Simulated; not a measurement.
# SrMn2As2 (P-3m1): equation of state, part 2 of 4

Aim: the bulk modulus of SrMn2As2 (P-3m1) from energies at several volumes around the relaxed one, with shape and atoms relaxed at each.

DFT r²SCAN, scalar-relativistic, plane waves, PAW. Earlier steps stand in the parts before.

## (3) At 1.020 of the relaxed volume

Input file input.yaml:

```yaml
crystal:
  lattice:
    - [4.3214436279, 0.0, 0.0]
    - [-2.1607218139, 3.7424799628, 0.0]
    - [0.0, 0.0, 7.3260699094]
  atoms:
    - { symbol: Sr, position: [0.0, 0.0, -4.0e-10] }
    - { symbol: Mn, position: [0.3333333333, 0.6666666667, 0.6168052955], spin: 4.48 }
    - { symbol: Mn, position: [0.6666666667, 0.3333333333, 0.3831947043], spin: -4.48 }
    - { symbol: As, position: [0.3333333333, 0.6666666667, 0.2710086947] }
    - { symbol: As, position: [0.6666666667, 0.3333333333, 0.728991306] }
basis:
  ecutwfc: 500
  ecutrho_ratio: 4
kpoints:
  mp_grid: { grid: [10, 10, 6] }
hamiltonian:
  xc: r2scan
scf:
  occupations: { method: gaussian, width: 0.05 }
output:
  forces: true
  stress: true
  eigenvalues: true
  populations: true
magnetization:
  spin_polarized: true
relax:
  f_tol: 0.01
  max_steps: 40
  cell: { stress_tol: 0.1, fix: [volume] }
```

On the command line:

```
dft run input.yaml --threads 4 --pin off --max-ram 10240MiB --backend cpu --events-out ev --progress --plain --runs-dir out
```

The log of the run:

```text
Warning: RAYON_NUM_THREADS=4 ignored (pool sized by the plan → 4); use --threads N
Engine: dft, x86_64-unknown-linux-gnu
Pseudopotentials: kind: paw
Pseudopotential: Sr, paw, valence charge 10, recommended cutoff 500 eV (meta_gga), Sr.paw
Pseudopotential: Mn, paw, valence charge 15, recommended cutoff 500 eV (meta_gga), Mn.paw
Pseudopotential: As, paw, valence charge 15, recommended cutoff 500 eV (meta_gga), As.paw
Functional definition: r2SCAN
  parameter k0 = 0.174
  parameter k1 = 0.065
  parameter a1 = 4.9479
  exchange = r2scan_x(k0 = k0, k1 = k1, a1 = a1)
  correlation = r2scan_c
Crystal: 5 atoms, lattice volume = 118.484 Å³
Basis set: ecut = 500 eV, 2997 PW (Γ), exchange–correlation on 128×128×216 points (64 copies of the dense FFT grid, shifted against one another)
Bands: 48, of which v1, the nominal top of the filled ones, is band 35 counted from 1 (34 counted from 0)
Symmetry: 6 space group operations
Space group: P3m1 (ITA 156), of the structure as read, at distance tolerance 4.9e-5 Å
Magnetic group: BNS 164.87 (UNI 1317), of the structure as read, at distance tolerance 4.9e-5 Å
k-points: 72 of 600 (time reversal used)
Non-local potential: Sr, projectors of the file, l = 0: 3, l = 1: 2, l = 2: 2
Non-local potential: Mn, projectors of the file, l = 0: 3, l = 1: 2, l = 2: 3, l = 3: 1
Non-local potential: As, projectors of the file, l = 0: 2, l = 1: 2, l = 2: 3, l = 3: 1
PAW form: soft (Blöchl's): semilocal exchange-correlation on the pseudo side does not see the compensation charge
PAW frozen core: Sr, regenerated for the run's functional (the file was generated under x = pbe(κ = 0.804, μ = 0.2195149727645171), c = pbe(β = 0.06672455060314922))
PAW frozen core: Mn, regenerated for the run's functional (the file was generated under x = pbe(κ = 0.804, μ = 0.2195149727645171), c = pbe(β = 0.06672455060314922))
PAW frozen core: As, regenerated for the run's functional (the file was generated under x = pbe(κ = 0.804, μ = 0.2195149727645171), c = pbe(β = 0.06672455060314922))
PAW one-centre angular grid: Sr, 302 points (default); XC on 160 Gauss nodes
PAW one-centre angular grid: Mn, 590 points (default); XC on 160 Gauss nodes
PAW one-centre angular grid: As, 590 points (default); XC on 160 Gauss nodes
Initial density: superposition of atomic densities (chi_scale 0.1, normalization cell, long waves kept (reshape's long-wave potential 0.09 eV rms))
Starting moments: Σ|m| = 8.96 μB on 2 of 5 sites
Starting magnetic order: antiferromagnet; an inversion exchanges its spin sublattices: spin-degenerate at every k-point
Initial wavefunctions: pseudopotential atomic-orbital guess
Functional: x = r2scan, c = r2scan; τ floored in thin density (d = 2e-4 eV/Å³)
SCF iter   1: F=—  HF=-21096.446915 eV  |F-HF|=—  |Δ(HF+E_count)|=         —  Δρ=2.52e-2 (↑2.52e-2 ↓2.52e-2)  dr2=3.19e0  dr2_τ=1.97e-2  dr2_m=1.66e-1  M=0.000 μB ∫|m|=9.245 μB  β_m=0.30  ethr=3.10e-3  ⟨swp⟩=7.4  Hψ=31896  notcnv=0  defer=26
Mixer restart at iter 1: flushing history
preconditioner: auto → Resta (q_TF=auto, 2.499 Å⁻¹)  ε∞=6.1  [insulator: Δε(μ)=0.128 eV  Ē_g=7.668 eV  σ=0.050 eV  W_gap=0.93  n_scr=34 (ndim 8)  ℏωp=17.4 eV  f_vac=0.000  D(μ)=0.04/eV (n_scr^D=0)  ε∞_Penn≈6.1]
spin=Collinear: Resta preconditioning applied to the charge; magnetization (m = ρ↑ − ρ↓) channel mixes plain (no charge-response kernel on spin).
SCF iter   2: F=—  HF=-21096.641708 eV  |F-HF|=—  |Δ(HF+E_count)|=   1.95e-1  Δρ=1.60e-2 (↑1.60e-2 ↓1.60e-2)  dr2=1.52e0  dr2_τ=7.10e-3  dr2_m=5.14e-2  M=-0.000 μB ∫|m|=9.254 μB  β_m=0.30  ethr=3.10e-3  ⟨swp⟩=2.0  Hψ=8946  notcnv=0  defer=984  κ⁻¹=1.0e0(r=1)
SCF iter   3: F=—  HF=-21096.860292 eV  |F-HF|=—  |Δ(HF+E_count)|=   2.19e-1  Δρ=5.56e-3 (↑5.56e-3 ↓5.56e-3)  dr2=1.61e-1  dr2_τ=1.08e-3  dr2_m=5.29e-3  M=0.000 μB ∫|m|=9.259 μB  β_m=0.30  ethr=2.17e-3  ⟨swp⟩=2.8  Hψ=9803  notcnv=0  defer=984  κ⁻¹=2.8e-2(r=2)
SCF iter   4: F=—  HF=-21096.896890 eV  |F-HF|=—  |Δ(HF+E_count)|=         —  Δρ=4.13e-3 (↑4.13e-3 ↓4.13e-3)  dr2=8.19e-2  dr2_τ=4.25e-4  dr2_m=6.05e-3  M=0.000 μB ∫|m|=9.248 μB  β_m=0.30  ethr=2.30e-4  ⟨swp⟩=2.3  Hψ=8933  notcnv=0  defer=976
Mixer restart at iter 4: flushing history
SCF iter   5: F=—  HF=-21096.905736 eV  |F-HF|=—  |Δ(HF+E_count)|=   8.85e-3  Δρ=3.27e-3 (↑3.27e-3 ↓3.27e-3)  dr2=5.56e-2  dr2_τ=2.39e-4  dr2_m=3.43e-3  M=0.000 μB ∫|m|=9.252 μB  β_m=0.30  ethr=1.17e-4  ⟨swp⟩=2.0  Hψ=7795  notcnv=0  defer=976  κ⁻¹=1.0e0(r=1)
SCF iter   6: F=—  HF=-21096.918115 eV  |F-HF|=—  |Δ(HF+E_count)|=   1.24e-2  Δρ=7.27e-4 (↑7.27e-4 ↓7.27e-4)  dr2=3.17e-3  dr2_τ=3.68e-5  dr2_m=9.85e-5  M=0.000 μB ∫|m|=9.266 μB  β_m=0.30  ethr=7.94e-5  ⟨swp⟩=2.0  Hψ=9912  notcnv=0  defer=976  κ⁻¹=1.7e-3(r=2)
SCF iter   7: F=—  HF=-21096.919088 eV  |F-HF|=—  |Δ(HF+E_count)|=   9.73e-4  Δρ=5.25e-4 (↑5.25e-4 ↓5.25e-4)  dr2=1.84e-3  dr2_τ=1.55e-5  dr2_m=2.18e-5  M=0.000 μB ∫|m|=9.267 μB  β_m=0.30  ethr=4.53e-6  ⟨swp⟩=1.1  Hψ=7024  notcnv=0  defer=976  κ⁻¹=5.9e-4(r=3)
SCF iter   8: F=—  HF=-21096.919942 eV  |F-HF|=—  |Δ(HF+E_count)|=   8.54e-4  Δρ=2.13e-4 (↑2.13e-4 ↓2.13e-4)  dr2=1.09e-4  dr2_τ=1.69e-5  dr2_m=1.73e-5  M=0.000 μB ∫|m|=9.270 μB  β_m=0.30  ethr=2.62e-6  ⟨swp⟩=2.0  Hψ=8854  notcnv=0  defer=978  κ⁻¹=2.6e-4(r=4)
SCF iter   9: F=—  HF=-21096.920008 eV  |F-HF|=—  |Δ(HF+E_count)|=   6.58e-5  Δρ=1.25e-4 (↑1.25e-4 ↓1.25e-4)  dr2=4.13e-5  dr2_τ=4.96e-7  dr2_m=4.75e-6  M=0.000 μB ∫|m|=9.269 μB  β_m=0.30  ethr=1.55e-7  ⟨swp⟩=2.0  Hψ=8568  notcnv=0  defer=986  κ⁻¹=1.5e-4(r=5)
SCF iter  10: F=—  HF=-21096.920043 eV  |F-HF|=—  |Δ(HF+E_count)|=   3.56e-5  Δρ=5.98e-5 (↑5.98e-5 ↓5.98e-5)  dr2=1.64e-5  dr2_τ=1.27e-6  dr2_m=4.86e-7  M=0.000 μB ∫|m|=9.269 μB  β_m=0.30  ethr=5.89e-8  ⟨swp⟩=2.0  Hψ=8698  notcnv=0  defer=986  κ⁻¹=2.9e-5(r=6)
SCF iter  11: F=—  HF=-21096.920058 eV  |F-HF|=—  |Δ(HF+E_count)|=   1.48e-5  Δρ=2.31e-5 (↑2.31e-5 ↓2.31e-5)  dr2=1.67e-6  dr2_τ=8.96e-8  dr2_m=2.11e-7  M=0.000 μB ∫|m|=9.269 μB  β_m=0.30  ethr=2.35e-8  ⟨swp⟩=2.0  Hψ=8784  notcnv=0  defer=986  κ⁻¹=1.4e-6(r=7)
SCF iter  12: F=—  HF=-21096.920059 eV  |F-HF|=—  |Δ(HF+E_count)|=   6.15e-7  Δρ=9.64e-6 (↑9.64e-6 ↓9.64e-6)  dr2=2.83e-7  dr2_τ=9.69e-9  dr2_m=3.28e-8  M=0.000 μB ∫|m|=9.268 μB  β_m=0.30  ethr=2.38e-9  ⟨swp⟩=2.0  Hψ=8784  notcnv=0  defer=986  κ⁻¹=9.0e-7(r=8)
SCF iter  13: F=—  HF=-21096.920059 eV  |F-HF|=—  |Δ(HF+E_count)|=   2.73e-7  Δρ=4.06e-6 (↑4.06e-6 ↓4.06e-6)  dr2=5.43e-8  dr2_τ=5.12e-10  dr2_m=1.24e-9  M=0.000 μB ∫|m|=9.268 μB  β_m=0.30  ethr=4.05e-10  ⟨swp⟩=2.0  Hψ=11232  notcnv=0  defer=986  κ⁻¹=1.3e-7(r=8)
SCF iter  14: F=—  HF=-21096.920059 eV  |F-HF|=—  |Δ(HF+E_count)|=   4.59e-8  Δρ=2.37e-6 (↑2.37e-6 ↓2.37e-6)  dr2=2.17e-8  dr2_τ=1.63e-10  dr2_m=7.91e-10  M=0.000 μB ∫|m|=9.268 μB  β_m=0.30  ethr=7.76e-11  ⟨swp⟩=2.0  Hψ=10628  notcnv=0  defer=986  κ⁻¹=1.3e-6(r=8)
SCF iter  15: F=-21096.920059 eV  HF=-21096.920059 eV  |F-HF|=2.98e-9  |Δ(HF+E_count)|=   1.04e-8  Δρ=1.09e-6 (↑1.09e-6 ↓1.09e-6)  dr2=2.26e-9  dr2_τ=4.02e-11  dr2_m=3.99e-10  M=0.000 μB ∫|m|=9.268 μB  ethr=3.10e-11  ⟨swp⟩=10.2  Hψ=32950  notcnv=0
SCF 1 converged in 15 iterations: F = -21096.920059 eV  dr2 = 2.26e-9
relax step   1: F+E_penalty+E_count = -21096.92005913 eV  Δ(F+E_penalty+E_count) = +0.000e0 eV  max|allowed force component| = 4.569e-2 eV/Å  Δτ_max = 0.0000 Å  P = -1.108 GPa  Ω = 118.484 Å³  fix = [volume]  reactions: volume -1.108 GPa  (15 SCF iters, dr2 threshold 1.00e-7 eV, accepted)
[... 16 lines left out ...]
relax step   2: F+E_penalty+E_count = -21096.92027641 eV  Δ(F+E_penalty+E_count) = -2.173e-4 eV  max|allowed force component| = 7.128e-3 eV/Å  Δτ_max = 0.0063 Å  P = -1.070 GPa  Ω = 118.484 Å³  energy of the carried Pulay correction = +1.189e-16 eV  fix = [volume]  reactions: volume -1.070 GPa  (8 SCF iters, dr2 threshold 1.30e-7 eV, accepted)
[... 18 lines left out ...]
relax step   3: F+E_penalty+E_count = -21096.92027735 eV  Δ(F+E_penalty+E_count) = -9.357e-7 eV  max|allowed force component| = 7.130e-3 eV/Å  Δτ_max = 0.0000 Å  P = -1.070 GPa  Ω = 118.484 Å³  fix = [volume]  reactions: volume -1.070 GPa  stress off target by 2.54e-2 GPa on what of the cell is left free  SCF on the basis re-selected at this cell (its energy is not comparable with the rows above)  (12 SCF iters)
basis re-selected at this cell: Δ(F+E_penalty+E_count) = -9.357e-7 eV, ΔP = -0.000 GPa vs the last step (what re-selecting the basis moved, of the pressure what is left beyond the Pulay correction that the steps carried, after the strain that the cell walked since its last selection, with what the two solves' SCF thresholds leave and, on support functions, any second-order correction that the steps lacked; it is no measure of the basis error at this ecutwfc). This SCF's stress stands 2.54e-2 GPa from its target on what of the cell is left free (relax.cell.stress_tol is 1.00e-1 GPa) and its largest allowed force component is 7.13e-3 eV/Å (relax.f_tol is 1.00e-2 eV/Å): within both
SCF converged after 12 iterations
Stability not checked: this state was not tested for a lower state beside it, because the mixer in use, unlike msr1, does not test its closes by its own steps (another_mixer; see scf.mixing.algorithm and scf.lower_state_search)
Magnetization: 0.0000 μB (35.0000 up, 35.0000 down)
Absolute magnetization: 9.2663 μB (∫|ρ↑−ρ↓|, with the PAW one-centre terms)
Spin contamination: 4.7073 ħ² per cell (⟨S²⟩ above its minimum at these occupations)
Per-site moments (μB) at R_I (Å): [(-1.354432590717406e-10, 1.316943657486933), (4.101032226420875, 1.0430098727515442), (-4.101032226648852, 1.043009873559711), (0.0036323844446025863, 1.0430098727515442), (-0.00363238372654715, 1.043009873559711)]
Free energy (F): -21096.920277 eV
Harris-Foulkes:  -21096.920277 eV  (|F-HF|=0.00e0)
Internal energy: -21096.920277 eV  (E = F + TS)
E sigma→0 (E₀):  -21096.920277 eV
Fermi energy:    9.862341 eV
--- Per-component energies (eV) ---
  E_band       = -1265.136147
  E_kinetic    = 1051.121630
  E_local      = -10040.533443  (includes V_loc(G=0)·N_el)
  E_nonlocal   = -634.213388
  E_hartree    = 4616.200643
  E_xc         = -527.757211
  E_vxc        = -663.200238  (∫ρ·V_xc dr)
  E_paw        = -9044.534827  (= ΣΔE_a)
  E_vpaw       = -250.442124  (= ΣTr[D̂ρ^β])
  E_aug_tail   = -0.000022  (compensation charges beyond the density's cutoff)
  E_vtau       = 39.730024  (kinetic-family band-sum trace: ∫τ·v_τ [+ j·A + Jᵃ·Aᵃ] dr)
  E_ewald      = -6513.576721
  E_core_change = -3.626938  (= ΣΔE_core)
  E_smearing   = -0.000000  (= −TS)
  E_closure    = -0.000000  (closes the sum)
  Σ components = -21096.920277   (vs F -21096.920277, Δ=0.00e0)
--- Forces (eV/Å), atoms counted from 1 ---
  atom   1  Sr     0.00000000     0.00000000    -0.00000003
  atom   2  Mn     0.00000000    -0.00000000    -0.00525579
  atom   3  Mn    -0.00000000     0.00000000     0.00525580
  atom   4  As     0.00000000     0.00000000    -0.00712970
  atom   5  As    -0.00000000    -0.00000000     0.00712970
  max |Σ_I F_I| component: 2.13e-8 eV/Å
--- Stress (GPa, compression-positive) ---
       -1.057080       0.000000      -0.000000
        0.000000      -1.057080       0.000000
       -0.000000      -0.000000      -1.095205
  P = ⅓ Tr σ = -1.0698 GPa (-10.698 kbar)
--- Band table (eV; the first three rows and the last of 144) ---
  k-point 0 ↑: bands = ["-75.8114", "-69.9935", "-43.3232", "-43.3232", "-43.2232", "-37.5373", "-37.4662", "-37.4662", "-27.1792", "-25.9798", "-25.9793", "-25.9793", "-25.9759", "-25.9759", "-25.9656", "-25.9638", "-25.9638", "-25.9626", "-25.9626", "-8.6546", "-8.5447", "-8.5447", "-2.2998", "-1.3125", "4.8756", "5.2649", "5.2649", "5.6548", "5.8711", "5.8711", "7.6309", "7.6309", "8.8125", "9.6337", "9.6337", "11.0940", "11.1268", "11.1268", "11.7409", "12.5690", "12.7223", "12.7223", "13.2805", "13.2805", "13.2973", "14.1963", "14.1963", "15.7839"]
[... 3 lines left out ...]
--- Relaxed structure (2 steps of the walk, 2 accepted, 1 SCFs on fresh bases) ---
  F+E_penalty+E_count = -21096.92027735 eV   max|allowed force component| = 7.130e-3 eV/Å   (the final SCF, on the basis selected at the relaxed cell)
  cell:  # Å, volume = 118.4839 Å³
    - [4.320500917019859, -2.8861257712622947e-11, 2.259374777344908e-34]
    - [-2.160250458484935, 3.7416635512275915, -2.5971943540399064e-34]
    - [3.8302796462229133e-34, -2.8727097346671853e-34, 7.329267279093954]
  atoms:
    - { symbol: Sr, position: [7.914101776414764e-35, 1.7153776493983787e-35, 5.190351011936651e-10] }
    - { symbol: Mn, position: [0.33333333333333337, 0.6666666666666667, 0.6168547284863474] }
    - { symbol: Mn, position: [0.6666666666666667, 0.33333333333333337, 0.38314527117047964] }
    - { symbol: As, position: [0.33333333333333337, 0.6666666666666667, 0.2718667936568564] }
    - { symbol: As, position: [0.6666666666666667, 0.33333333333333337, 0.7281332062672815] }
--- Löwdin populations: 5 sites ---
  site symbol       q [e]    m [muB]
     0     Sr      8.4169    -0.0000
     1     Mn     14.0541     4.4329
     2     Mn     14.0541    -4.4329
     3     As     16.4487    -0.0339
     4     As     16.4487     0.0339
  spilling = 0.008251 (of n_electrons = 70.000000)
```

It took 81 s on 4 threads of Intel Xeon 6975P-C (Granite Rapids), shared host; peak memory 1.3 GiB.

The steps of the relaxation:

| step | energy from step 1 (meV/atom) | largest force component (eV/Å) | pressure (GPa) | volume (Å³/atom) |
| --- | --- | --- | --- | --- |
| 1 | 0.0 | 0.046 | -1.11 | 23.697 |
| 2 | 0.0 | 0.007 | -1.07 | 23.697 |
| 3 | 0.0 | 0.007 | -1.07 | 23.697 |

Step 1 is the start. Step 3 repeats the geometry before it on a plane-wave basis chosen anew for the final cell, which leaves the energy as it was.

Read off: volume 23.697 Å³/atom, pressure -1.07 GPa, gap on the mesh 0.46 eV, moments in the atoms' spheres Mn 4.10, -4.10 μB.

[end of part 2 of 4]
